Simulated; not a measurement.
# Sr2Ni2O3: the cost of one run

Program: an electronic-structure code. Level of theory: reference: DFT PBE, plane waves, PAW, scalar-relativistic, collinear spin. These are calculated values, not measurements.

2 further runs of the same task are left out: 1 that didn't finish, 1 set aside as unsound or not needed.

### 1 The starting structure

It takes space group P1 (No. 1, triclinic). Conventional cell: a = 3.567 Å, b = 3.929 Å, c = 8.376 Å, α = 90.25°, β = 102.03°, γ = 90.25°. Sr (site symmetry 1) is surrounded by 6 O at 2.53 to 2.79 Å. Sr (site symmetry 1) has 3 O at 2.50 to 2.80 Å as nearest neighbours. Around Ni (site symmetry 1) lie 3 O at 1.84 to 2.05 Å. Ni (site symmetry 1) has 4 O at 1.69 to 2.17 Å as nearest neighbours. Around O (site symmetry 1) lie 3 Ni at 1.79 to 2.17 Å. O (site symmetry 1) is surrounded by 3 Ni at 1.69 to 2.05 Å. Around O (site symmetry 1) lie 1 Ni at 2.04 Å and 5 Sr at 2.53 to 2.79 Å.

Coordinates:

```cif
data_structure
_symmetry_space_group_name_H-M 'P1'
_symmetry_Int_Tables_number 1
_cell_length_a 3.5668
_cell_length_b 3.9288
_cell_length_c 8.3759
_cell_angle_alpha 90.250
_cell_angle_beta 102.027
_cell_angle_gamma 90.248
_cell_volume 114.80
loop_
_atom_site_label
_atom_site_type_symbol
_atom_site_symmetry_multiplicity
_atom_site_Wyckoff_symbol
_atom_site_fract_x
_atom_site_fract_y
_atom_site_fract_z
_atom_site_occupancy
Sr1 Sr 1 a 0.31767 0.74964 0.65583 1
Sr2 Sr 1 a 0.64470 0.26418 0.34212 1
Ni1 Ni 1 a 0.09144 0.73294 0.12218 1
Ni2 Ni 1 a 0.89910 0.20326 0.90257 1
O1 O 1 a 0.96385 0.75204 0.89788 1
O2 O 1 a 0.09175 0.21270 0.10540 1
O3 O 1 a 0.79783 0.27662 0.65647 1
```

### 2 Reference

Contents of input.yaml:

```yaml
crystal:
  lattice:
    - [3.566831, 0.008296, 0.007723]
    - [1.764462, -8.187924, -0.018267]
    - [-0.008443, -0.010589, -3.92877]
  atoms:
    - { symbol: Sr, position: [0.317674, 0.344168, 0.749637] }
    - { symbol: Sr, position: [0.644698, 0.65788, 0.26418] }
    - { symbol: Ni, position: [0.091441, 0.877817, 0.732944], spin: 0.4 }
    - { symbol: Ni, position: [0.899098, 0.097434, 0.203257] }
    - { symbol: O, position: [0.963855, 0.10212, 0.752044] }
    - { symbol: O, position: [0.091748, 0.894599, 0.212702] }
    - { symbol: O, position: [0.797831, 0.343533, 0.276617] }
kpoints:
  mp_grid: { grid: [5, 3, 5], shift: [0.0, 0.0, 0.5] }
magnetization:
  spin_polarized: true
scf:
  occupations: { method: fermi_dirac }
hamiltonian:
  pseudopotentials: { kind: paw }
  xc: pbe
basis:
  ecutwfc: 420
output:
  forces: true
  stress: true
  eigenvalues: true
```

Started as:

```bash
$ dft run input.yaml --threads 1 --pin off --max-ram 2560MiB --backend cpu --events-out ev --progress --plain --runs-dir out
```

Q: Estimate wall time and peak memory on 1 thread of an x86-64 CPU, shared host.

About 46 s, with a peak of 0.61 GiB.
